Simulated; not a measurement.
# B3P2: which structure is lowest, part 2 of 4

2 trial structures of B3P2 are relaxed, then compared.

DFT PBE, scalar-relativistic, plane waves, PAW. The steps go on from the part before.

### 4 Relaxing cell and atoms (candidate A)

input.yaml reads:

```yaml
crystal:
  lattice:
    - [5.9958051601, 0.0, 0.0]
    - [0.0, 5.9958051601, 0.0]
    - [0.0, 0.0, 3.1920788606]
  atoms:
    - { symbol: B, position: [0.0, 0.0, 0.0] }
    - { symbol: B, position: [0.5, 0.5, 0.0] }
    - { symbol: B, position: [0.0951140164, 0.5951140164, 0.5] }
    - { symbol: B, position: [0.4048859836, 0.0951140164, 0.5] }
    - { symbol: B, position: [0.9048859836, 0.4048859836, 0.5] }
    - { symbol: B, position: [0.5951140164, 0.9048859836, 0.5] }
    - { symbol: P, position: [0.2197668258, 0.7197668258, 0.0] }
    - { symbol: P, position: [0.2802331742, 0.2197668258, 0.0] }
    - { symbol: P, position: [0.7802331742, 0.2802331742, 0.0] }
    - { symbol: P, position: [0.7197668258, 0.7802331742, 0.0] }
basis:
  ecutwfc: 420
kpoints:
  mp_grid: { grid: [6, 6, 12] }
hamiltonian:
  xc: pbe
scf:
  occupations: { method: gaussian, width: 0.1 }
output:
  forces: true
  stress: true
  eigenvalues: true
relax:
  adjacent_minimum: "off"
  f_tol: 0.01
  max_steps: 80
  cell: { stress_tol: 0.05 }
```

Launch:

```bash
$ dft run input.yaml --threads 1 --pin off --max-ram 2560MiB --backend cpu --events-out ev --progress --plain --runs-dir out
```

Log:

```text
Warning: RAYON_NUM_THREADS=1 ignored (pool sized by the plan → 1); use --threads N
Engine: dft, aarch64-unknown-linux-gnu
Pseudopotentials: kind: paw
Pseudopotential: B, paw, valence charge 3, recommended cutoff 420 eV (normal), B.paw
Pseudopotential: P, paw, valence charge 5, recommended cutoff 420 eV (normal), P.paw
Functional definition: PBE
  parameter kappa = 0.804
  parameter beta = 0.06672455060314922
  exchange = pbe_x(kappa = kappa, mu = beta*pi^2/3)
  correlation = pbe_c(beta = beta)
Crystal: 10 atoms, lattice volume = 114.754 Å³
Basis set: ecut = 420 eV, 2247 PW (Γ), exchange–correlation on 90×90×48 points (8 copies of the dense FFT grid, shifted against one another)
Bands: 29, of which v1, the nominal top of the filled ones, is band 19 counted from 1 (18 counted from 0)
Symmetry: 16 space group operations
Space group: P4/mbm (ITA 127), of the structure as read, at distance tolerance 4.9e-5 Å
k-points: 70 of 432
Non-local potential: B, projectors of the file, l = 0: 2, l = 1: 2, l = 2: 1
Non-local potential: P, projectors of the file, l = 0: 2, l = 1: 2, l = 2: 2
PAW form: soft (Blöchl's): semilocal exchange-correlation on the pseudo side does not see the compensation charge
PAW one-centre angular grid: B, 110 points (default); XC on 64 Gauss nodes
PAW one-centre angular grid: P, 110 points (default); XC on 64 Gauss nodes
Initial density: superposition of atomic densities (neutral atoms: chi_scale 0, normalization atom), corrected by the library's trained network
Initial wavefunctions: pseudopotential atomic-orbital guess
Functional: x = pbe(κ = 0.804, μ = 0.2195149727645171), c = pbe(β = 0.06672455060314922)
SCF iter   1: F=—  HF=-3951.528558 eV  |F-HF|=—  |Δ(HF+E_count)|=         —  Δρ=4.21e-3  dr2=2.09e-2  ethr=1.77e-3  ⟨swp⟩=7.3  Hψ=11645  notcnv=0  defer=36
preconditioner: auto → Kerker (q_TF=auto, 2.269 Å⁻¹)  [metal: Δε(μ)=0.034 eV  Ē_g=9.282 eV  σ=0.100 eV  W_gap=0.19  n_scr=22 (ndim 8)  ℏωp=21.4 eV  f_vac=0.000  D(μ)=2.78/eV (n_scr^D=10)]
SCF iter   2: F=—  HF=-3951.526805 eV  |F-HF|=—  |Δ(HF+E_count)|=   1.75e-3  Δρ=2.34e-3  dr2=5.29e-3  ethr=5.51e-5  ⟨swp⟩=2.2  Hψ=3317  notcnv=0  defer=45
SCF iter   3: F=—  HF=-3951.526349 eV  |F-HF|=—  |Δ(HF+E_count)|=   4.56e-4  Δρ=3.70e-4  dr2=1.95e-4  ethr=1.39e-5  ⟨swp⟩=2.4  Hψ=3118  notcnv=0  defer=45
SCF iter   4: F=—  HF=-3951.526353 eV  |F-HF|=—  |Δ(HF+E_count)|=   4.40e-6  Δρ=1.11e-4  dr2=1.38e-5  ethr=5.13e-7  ⟨swp⟩=2.6  Hψ=3148  notcnv=0  defer=45
SCF iter   5: F=—  HF=-3951.526364 eV  |F-HF|=—  |Δ(HF+E_count)|=   1.03e-5  Δρ=3.07e-5  dr2=1.67e-6  ethr=3.63e-8  ⟨swp⟩=2.3  Hψ=3044  notcnv=0  defer=45
SCF iter   6: F=-3951.526364 eV  HF=-3951.526364 eV  |F-HF|=1.05e-8  |Δ(HF+E_count)|=   2.76e-7  Δρ=6.40e-6  dr2=5.25e-8  ethr=2.63e-10  ⟨swp⟩=9.4  Hψ=11818  notcnv=0
SCF 1 converged in 6 iterations: F = -3951.526364 eV  dr2 = 5.25e-8
relax step   1: F+E_penalty+E_count = -3951.52636380 eV  Δ(F+E_penalty+E_count) = +0.000e0 eV  max|allowed force component| = 1.320e-1 eV/Å  Δτ_max = 0.0000 Å  P = -0.189 GPa  Ω = 114.754 Å³  (6 SCF iters, dr2 threshold 1.00e-7 eV, accepted)
Crystal: 10 atoms, lattice volume = 114.601 Å³
Initial density: handed on by an earlier stage of this run
Initial wavefunctions: those handed on with the density
iter 1 solved again at ethr=1.40e-6 eV; its pass at ethr=3.10e-3 eV (dr2=5.34e-4 eV) is discarded
SCF iter   1: F=—  HF=-3951.528221 eV  |F-HF|=—  |Δ(HF+E_count)|=         —  Δρ=5.60e-4  dr2=5.46e-4  ethr=1.40e-6  ⟨swp⟩=2.6  Hψ=10097  notcnv=0
preconditioner: auto → Kerker (q_TF=auto, 2.270 Å⁻¹)  [metal: Δε(μ)=0.027 eV  Ē_g=9.282 eV  σ=0.100 eV  W_gap=0.15  n_scr=22 (ndim 8)  ℏωp=21.4 eV  f_vac=0.000  D(μ)=2.72/eV (n_scr^D=10)]
SCF iter   2: F=—  HF=-3951.528123 eV  |F-HF|=—  |Δ(HF+E_count)|=   9.82e-5  Δρ=2.63e-4  dr2=8.64e-5  ethr=1.40e-6  ⟨swp⟩=1.2  Hψ=2121  notcnv=0
SCF iter   3: F=—  HF=-3951.528102 eV  |F-HF|=—  |Δ(HF+E_count)|=   2.13e-5  Δρ=5.87e-5  dr2=3.77e-6  ethr=2.27e-7  ⟨swp⟩=2.5  Hψ=2840  notcnv=0
SCF iter   4: F=-3951.528101 eV  HF=-3951.528101 eV  |F-HF|=1.79e-8  |Δ(HF+E_count)|=   8.19e-7  Δρ=1.03e-5  dr2=1.54e-7  ethr=2.63e-9  ⟨swp⟩=8.1  Hψ=10131  notcnv=0
SCF 2 converged in 4 iterations: F = -3951.528101 eV  dr2 = 1.54e-7
relax step   2: F+E_penalty+E_count = -3951.52810094 eV  Δ(F+E_penalty+E_count) = -1.737e-3 eV  max|allowed force component| = 5.423e-2 eV/Å  Δτ_max = 0.0031 Å  P = -0.115 GPa  Ω = 114.601 Å³  energy of the carried Pulay correction = +1.289e-4 eV  (4 SCF iters, dr2 threshold 1.00e-6 eV, accepted)
Crystal: 10 atoms, lattice volume = 114.501 Å³
iter 1 solved again at ethr=3.55e-7 eV; its pass at ethr=3.10e-3 eV (dr2=1.35e-4 eV) is discarded
SCF iter   1: F=—  HF=-3951.528519 eV  |F-HF|=—  |Δ(HF+E_count)|=         —  Δρ=3.24e-4  dr2=1.40e-4  ethr=3.55e-7  ⟨swp⟩=1.5  Hψ=9119  notcnv=0
preconditioner: auto → Kerker (q_TF=auto, 2.270 Å⁻¹)  [metal: Δε(μ)=0.027 eV  Ē_g=9.287 eV  σ=0.100 eV  W_gap=0.15  n_scr=22 (ndim 8)  ℏωp=21.4 eV  f_vac=0.000  D(μ)=2.68/eV (n_scr^D=10)]
SCF iter   2: F=—  HF=-3951.528492 eV  |F-HF|=—  |Δ(HF+E_count)|=   2.66e-5  Δρ=1.73e-4  dr2=3.55e-5  ethr=3.55e-7  ⟨swp⟩=1.1  Hψ=2034  notcnv=0
SCF iter   3: F=—  HF=-3951.528480 eV  |F-HF|=—  |Δ(HF+E_count)|=   1.24e-5  Δρ=1.69e-5  dr2=4.74e-7  ethr=9.35e-8  ⟨swp⟩=2.6  Hψ=3267  notcnv=0
SCF iter   4: F=-3951.528480 eV  HF=-3951.528480 eV  |F-HF|=6.90e-9  |Δ(HF+E_count)|=   7.89e-8  Δρ=6.06e-6  dr2=4.02e-8  ethr=6.42e-10  ⟨swp⟩=6.4  Hψ=9089  notcnv=0
SCF 3 converged in 4 iterations: F = -3951.528480 eV  dr2 = 4.02e-8
relax step   3: F+E_penalty+E_count = -3951.52847973 eV  Δ(F+E_penalty+E_count) = -3.788e-4 eV  max|allowed force component| = 6.209e-3 eV/Å  Δτ_max = 0.0016 Å  P = -0.018 GPa  Ω = 114.501 Å³  energy of the carried Pulay correction = +2.131e-4 eV  (4 SCF iters, dr2 threshold 2.44e-7 eV, accepted)
Crystal: 10 atoms, lattice volume = 114.524 Å³
iter 1 solved again at ethr=7.10e-8 eV; its pass at ethr=3.10e-3 eV (dr2=2.70e-5 eV) is discarded
SCF iter   1: F=—  HF=-3951.528461 eV  |F-HF|=—  |Δ(HF+E_count)|=         —  Δρ=1.38e-4  dr2=2.63e-5  ethr=7.10e-8  ⟨swp⟩=3.1  Hψ=10824  notcnv=0
preconditioner: auto → Kerker (q_TF=auto, 2.270 Å⁻¹)  [metal: Δε(μ)=0.030 eV  Ē_g=9.287 eV  σ=0.100 eV  W_gap=0.17  n_scr=22 (ndim 8)  ℏωp=21.4 eV  f_vac=0.000  D(μ)=2.69/eV (n_scr^D=10)]
SCF iter   2: F=—  HF=-3951.528462 eV  |F-HF|=—  |Δ(HF+E_count)|=   5.03e-7  Δρ=6.56e-5  dr2=3.91e-6  ethr=6.91e-8  ⟨swp⟩=1.9  Hψ=2660  notcnv=0
SCF iter   3: F=—  HF=-3951.528462 eV  |F-HF|=—  |Δ(HF+E_count)|=   5.34e-8  Δρ=1.50e-5  dr2=1.33e-7  ethr=1.03e-8  ⟨swp⟩=2.4  Hψ=3036  notcnv=0
SCF iter   4: F=-3951.528462 eV  HF=-3951.528462 eV  |F-HF|=1.62e-10  |Δ(HF+E_count)|=   1.27e-8  Δρ=1.18e-6  dr2=1.94e-9  ethr=2.60e-11  ⟨swp⟩=7.0  Hψ=9120  notcnv=0
SCF 4 converged in 4 iterations: F = -3951.528462 eV  dr2 = 1.94e-9
relax step   4: F+E_penalty+E_count = -3951.52846158 eV  Δ(F+E_penalty+E_count) = +1.815e-5 eV  max|allowed force component| = 5.185e-3 eV/Å  Δτ_max = 0.0016 Å  P = +0.007 GPa  Ω = 114.524 Å³  energy of the carried Pulay correction = +1.935e-4 eV  (4 SCF iters, dr2 threshold 9.89e-9 eV, accepted)
Initial wavefunctions: pseudopotential atomic-orbital guess (no wavefunctions were taken with the density)
iter 1 solved again at ethr=1.89e-7 eV; its pass at ethr=3.10e-3 eV (dr2=7.18e-5 eV) is discarded
SCF iter   1: F=—  HF=-3951.528271 eV  |F-HF|=—  |Δ(HF+E_count)|=         —  Δρ=5.26e-6  dr2=4.94e-9  ethr=1.89e-7  ⟨swp⟩=3.2  Hψ=17072  notcnv=0
eigensolver tolerance schedule: the retry pair's looser diagonalisation over-reported the residual by 14548.52 of it (diagonalisation noise at 7.85 of the residual, at the tolerance the schedule requests for it); recorded, not acted on — ethr = c·dr2/N_el stays at c = 1.0e-1
preconditioner: auto → Kerker (q_TF=auto, 2.270 Å⁻¹)  [metal: Δε(μ)=0.029 eV  Ē_g=9.287 eV  σ=0.100 eV  W_gap=0.16  n_scr=22 (ndim 8)  ℏωp=21.4 eV  f_vac=0.000  D(μ)=2.69/eV (n_scr^D=10)]
SCF iter   2: F=—  HF=-3951.528277 eV  |F-HF|=—  |Δ(HF+E_count)|=   6.30e-6  Δρ=2.85e-6  dr2=1.79e-9  ethr=1.30e-11  ⟨swp⟩=3.2  Hψ=4511  notcnv=0
SCF iter   3: F=-3951.528277 eV  HF=-3951.528277 eV  |F-HF|=9.09e-12  |Δ(HF+E_count)|=   7.68e-9  Δρ=2.97e-7  dr2=9.11e-11  ethr=1.00e-12  ⟨swp⟩=6.8  Hψ=10887  notcnv=0
SCF 5 converged in 3 iterations: F = -3951.528277 eV  dr2 = 9.11e-11
relax step   5: F+E_penalty+E_count = -3951.52827720 eV  Δ(F+E_penalty+E_count) = +1.844e-4 eV  max|allowed force component| = 5.186e-3 eV/Å  Δτ_max = 0.0000 Å  P = +0.005 GPa  Ω = 114.524 Å³  stress off target by 8.02e-3 GPa  SCF on the basis re-selected at this cell (its energy is not comparable with the rows above)  (3 SCF iters)
basis re-selected at this cell: Δ(F+E_penalty+E_count) = +1.844e-4 eV, ΔP = -0.002 GPa vs the last step (what re-selecting the basis moved, of the pressure what is left beyond the Pulay correction that the steps carried, after the strain that the cell walked since its last selection, with what the two solves' SCF thresholds leave and, on support functions, any second-order correction that the steps lacked; it is no measure of the basis error at this ecutwfc). This SCF's stress stands 8.02e-3 GPa from its target on what of the cell is left free (relax.cell.stress_tol is 5.00e-2 GPa) and its largest allowed force component is 5.19e-3 eV/Å (relax.f_tol is 1.00e-2 eV/Å): within both
SCF converged after 3 iterations
Free energy (F): -3951.528277 eV
Harris-Foulkes:  -3951.528277 eV  (|F-HF|=9.09e-12)
Internal energy: -3951.514827 eV  (E = F + TS)
E sigma→0 (E₀):  -3951.521552 eV
Entropy (-TS):   -0.013450 eV (-1.345 meV/atom)
Fermi energy:    8.507514 eV
--- Per-component energies (eV) ---
  E_band       = 94.310775
  E_kinetic    = 561.605448
  E_local      = -313.938771  (includes V_loc(G=0)·N_el)
  E_nonlocal   = 209.313382
  E_hartree    = 75.548982
  E_xc         = -435.616303
  E_vxc        = -467.972778  (∫ρ·V_xc dr)
  E_paw        = -2748.452037  (= ΣΔE_a)
  E_vpaw       = -45.794508  (= ΣTr[D̂ρ^β])
  E_aug_tail   = -0.000004  (compensation charges beyond the density's cutoff)
  E_ewald      = -1299.975524
  E_smearing   = -0.013450  (= −TS)
  E_closure    = -0.000000  (closes the sum)
  Σ components = -3951.528277   (vs F -3951.528277, Δ=0.00e0)
--- Forces (eV/Å), atoms counted from 1 ---
  atom   1  B      0.00000000    -0.00000000     0.00000000
  atom   2  B      0.00000000    -0.00000000     0.00000000
  atom   3  B     -0.00088147    -0.00088147     0.00000000
  atom   4  B      0.00088147    -0.00088147     0.00000000
  atom   5  B      0.00088147     0.00088147     0.00000000
  atom   6  B     -0.00088147     0.00088147     0.00000000
  atom   7  P      0.00518566     0.00518566     0.00000000
  atom   8  P     -0.00518566     0.00518566     0.00000000
  atom   9  P     -0.00518566    -0.00518566     0.00000000
  atom  10  P      0.00518566    -0.00518566     0.00000000
  max |Σ_I F_I| component: 3.64e-17 eV/Å
--- Stress (GPa, compression-positive) ---
        0.008023       0.000000       0.000000
        0.000000       0.008023       0.000000
        0.000000       0.000000       0.000372
  P = ⅓ Tr σ = 0.0055 GPa (0.055 kbar)
--- Band table (eV; the first three rows and the last of 70) ---
  k-point 0: bands = ["-6.5326", "-4.0690", "-4.0690", "-3.0001", "-1.3276", "0.2259", "1.5434", "1.5434", "1.8022", "4.6130", "6.2819", "6.3187", "6.8205", "6.8205", "6.8629", "6.8629", "8.3048", "8.7581", "9.6573", "9.6573", "9.9362", "10.5370", "11.0428", "11.3949", "11.3949", "11.8177", "12.5946", "12.6362", "13.1654"]
  k-point 1: bands = ["-6.4547", "-3.9916", "-3.9916", "-2.9225", "-1.2635", "0.3051", "1.6129", "1.6129", "1.7725", "4.1705", "5.8091", "6.0514", "6.0514", "6.3195", "7.0923", "7.0923", "8.1528", "8.8364", "9.7918", "9.7918", "9.9167", "10.1406", "11.4085", "11.4085", "11.4941", "11.6554", "12.6782", "12.8096", "13.0423"]
  k-point 2: bands = ["-6.2248", "-3.7634", "-3.7634", "-2.6915", "-1.0774", "0.5365", "1.5117", "1.8157", "1.8157", "3.4590", "4.7788", "4.8252", "4.8252", "6.2939", "7.2187", "7.2187", "7.5617", "8.7068", "9.0674", "9.6396", "9.6396", "10.1607", "11.2993", "11.5358", "11.5358", "12.7909", "13.0079", "13.1447", "13.1670"]
  k-point 69: bands = ["-3.0950", "-3.0950", "-3.0250", "-3.0250", "-0.5315", "-0.5315", "0.5813", "0.5813", "3.5038", "3.5038", "3.9289", "3.9289", "4.7001", "4.7001", "5.1973", "5.1973", "6.6544", "6.6544", "6.9053", "6.9053", "9.8247", "9.8247", "10.3896", "10.3896", "11.5721", "11.5721", "12.6664", "12.6664", "14.9374"]
--- Relaxed structure (4 steps of the walk, 4 accepted, 1 SCFs on fresh bases) ---
  F+E_penalty+E_count = -3951.52827720 eV   max|allowed force component| = 5.186e-3 eV/Å   (the final SCF, on the basis selected at the relaxed cell)
  cell:  # Å, volume = 114.5244 Å³
    - [5.9877408669671075, 1.3180953599251384e-34, 0.0]
    - [1.3180953599251384e-34, 5.9877408669671075, 0.0]
    - [0.0, 0.0, 3.1942730328306963]
  atoms:
    - { symbol: B, position: [9.945473192412476e-21, 7.233071412663598e-21, 0.0] }
    - { symbol: B, position: [0.5, 0.5, 0.0] }
    - { symbol: B, position: [0.09566098082223644, 0.5956609808222364, 0.5] }
    - { symbol: B, position: [0.40433901917776366, 0.09566098082223644, 0.5] }
    - { symbol: B, position: [0.9043390191777635, 0.40433901917776366, 0.5] }
    - { symbol: B, position: [0.5956609808222364, 0.9043390191777635, 0.5] }
    - { symbol: P, position: [0.2197272733733849, 0.7197272733733848, 0.0] }
    - { symbol: P, position: [0.2802727266266151, 0.2197272733733849, 0.0] }
    - { symbol: P, position: [0.7802727266266153, 0.2802727266266151, 0.0] }
    - { symbol: P, position: [0.7197272733733848, 0.7802727266266153, 0.0] }
```

Wall time 82 s (1 thread of Arm Neoverse V1, shared host); peak memory 0.47 GiB.

Relaxation path:

| step | E - E(step 1) (eV/cell) | largest force component (eV/Å) | pressure (GPa) | volume (Å³) |
| --- | --- | --- | --- | --- |
| 1 | 0.0000 | 0.1320 | -0.19 | 114.75 |
| 2 | -0.0017 | 0.0542 | -0.12 | 114.60 |
| 3 | -0.0021 | 0.0062 | -0.02 | 114.50 |
| 4 | -0.0021 | 0.0052 | 0.01 | 114.52 |
| 5 | -0.0019 | 0.0052 | 0.01 | 114.52 |

Step 1 is the start. Step 5 repeats the geometry before it on a plane-wave basis chosen anew for that cell, so its energy need not be comparable with the rows above.

|  | before | after | change |
| --- | --- | --- | --- |
| a (Å) | 5.996 | 5.988 | -0.1 % |
| b (Å) | 5.996 | 5.988 | -0.1 % |
| c (Å) | 3.192 | 3.194 | +0.1 % |
| volume (Å³/atom) | 11.48 | 11.45 | -0.2 % |
| shortest distance (Å) | 1.613 | 1.620 | +0.4 % |
| space group (0.01 Å) | P4/mbm | P4/mbm | same |

The run keeps the 16 symmetry operations of the start, so it could not have lowered the symmetry.

### 5 Candidate B: anti-corundum type (R-3c, No. 167)

Symmetry: R-3c, No. 167, trigonal system. The conventional cell has a = 5.183 Å, b = 5.183 Å, c = 14.150 Å, α = 90.00°, β = 90.00°, γ = 120.00°. B (site symmetry 2) is surrounded by 4 P at 2.02 to 2.15 Å. P (site symmetry 3) is surrounded by 6 B at 2.02 to 2.15 Å.

```xyz
10
Lattice="2.5914 1.4961 4.7167 -2.5914 1.4961 4.7167 0.0000 -2.9923 4.7167" Properties=species:S:1:pos:R:3 pbc="T T T"
B    -1.0042   -1.4961    5.8959
B     1.7978   -0.1216    5.8959
B    -0.7936    1.6177    5.8959
B     1.0042    1.4961    8.2542
B    -1.7978    0.1216    8.2542
B     0.7936   -1.6177    8.2542
P     0.0000    0.0000   12.0584
P     0.0000    0.0000    9.1667
P     0.0000    0.0000    2.0917
P     0.0000    0.0000    4.9834
```

### 6 Probe: one point at the start (candidate B)

input.yaml reads:

```yaml
crystal:
  lattice:
    - [2.5913794513, 1.4961336238, 4.7166997505]
    - [-2.5913794513, 1.4961336238, 4.7166997505]
    - [0.0, -2.9922672477, 4.7166997505]
  atoms:
    - { symbol: B, position: [0.05625, 0.44375, 0.75] }
    - { symbol: B, position: [0.75, 0.05625, 0.44375] }
    - { symbol: B, position: [0.44375, 0.75, 0.05625] }
    - { symbol: B, position: [0.94375, 0.55625, 0.25] }
    - { symbol: B, position: [0.25, 0.94375, 0.55625] }
    - { symbol: B, position: [0.55625, 0.25, 0.94375] }
    - { symbol: P, position: [0.85218, 0.85218, 0.85218] }
    - { symbol: P, position: [0.64782, 0.64782, 0.64782] }
    - { symbol: P, position: [0.14782, 0.14782, 0.14782] }
    - { symbol: P, position: [0.35218, 0.35218, 0.35218] }
basis:
  ecutwfc: 420
kpoints:
  mp_grid: { grid: [6, 6, 6] }
hamiltonian:
  xc: pbe
scf:
  occupations: { method: gaussian, width: 0.1 }
  lower_state_search: "off"
output:
  forces: true
  stress: true
  eigenvalues: true
```

Launch:

```bash
$ dft run input.yaml --threads 1 --pin off --max-ram 2560MiB --backend cpu --events-out ev --progress --plain --runs-dir out
```

Log, cut to the lines that bear on the results:

```text
[...]
SCF converged after 6 iterations
Free energy (F): -3949.834710 eV
[...]
E sigma→0 (E₀):  -3949.826105 eV
Entropy (-TS):   -0.017210 eV (-1.721 meV/atom)
Fermi energy:    9.376843 eV
[...]
--- Forces (eV/Å), atoms counted from 1 ---
  atom   1  B      0.11097829     0.00000000    -0.00000000
  atom   2  B     -0.05548915     0.09611002     0.00000000
  atom   3  B     -0.05548915    -0.09611002    -0.00000000
[...]
  atom   6  B      0.05548915     0.09611002     0.00000000
  atom   7  P      0.00000000    -0.00000000     0.96766222
  atom   8  P      0.00000000     0.00000000    -0.96766222
[...]
--- Stress (GPa, compression-positive) ---
       -3.481927      -0.000000       0.000000
       -0.000000      -3.481927      -0.000000
        0.000000      -0.000000       3.633242
  P = ⅓ Tr σ = -1.1102 GPa (-11.102 kbar)
--- Band table (eV; the first three rows and the last of 32) ---
[... band rows left out ...]
[...]
```

It took 6.3 s on 1 thread of Arm Neoverse V1, shared host; peak memory 0.38 GiB.

Read-out: pressure -1.1 GPa, largest force 0.97 eV/Å, gap on this mesh none (metal). Stress or forces are large, so a loose relaxation on a coarse mesh comes first.

(Part 2 of 4 ends here.)
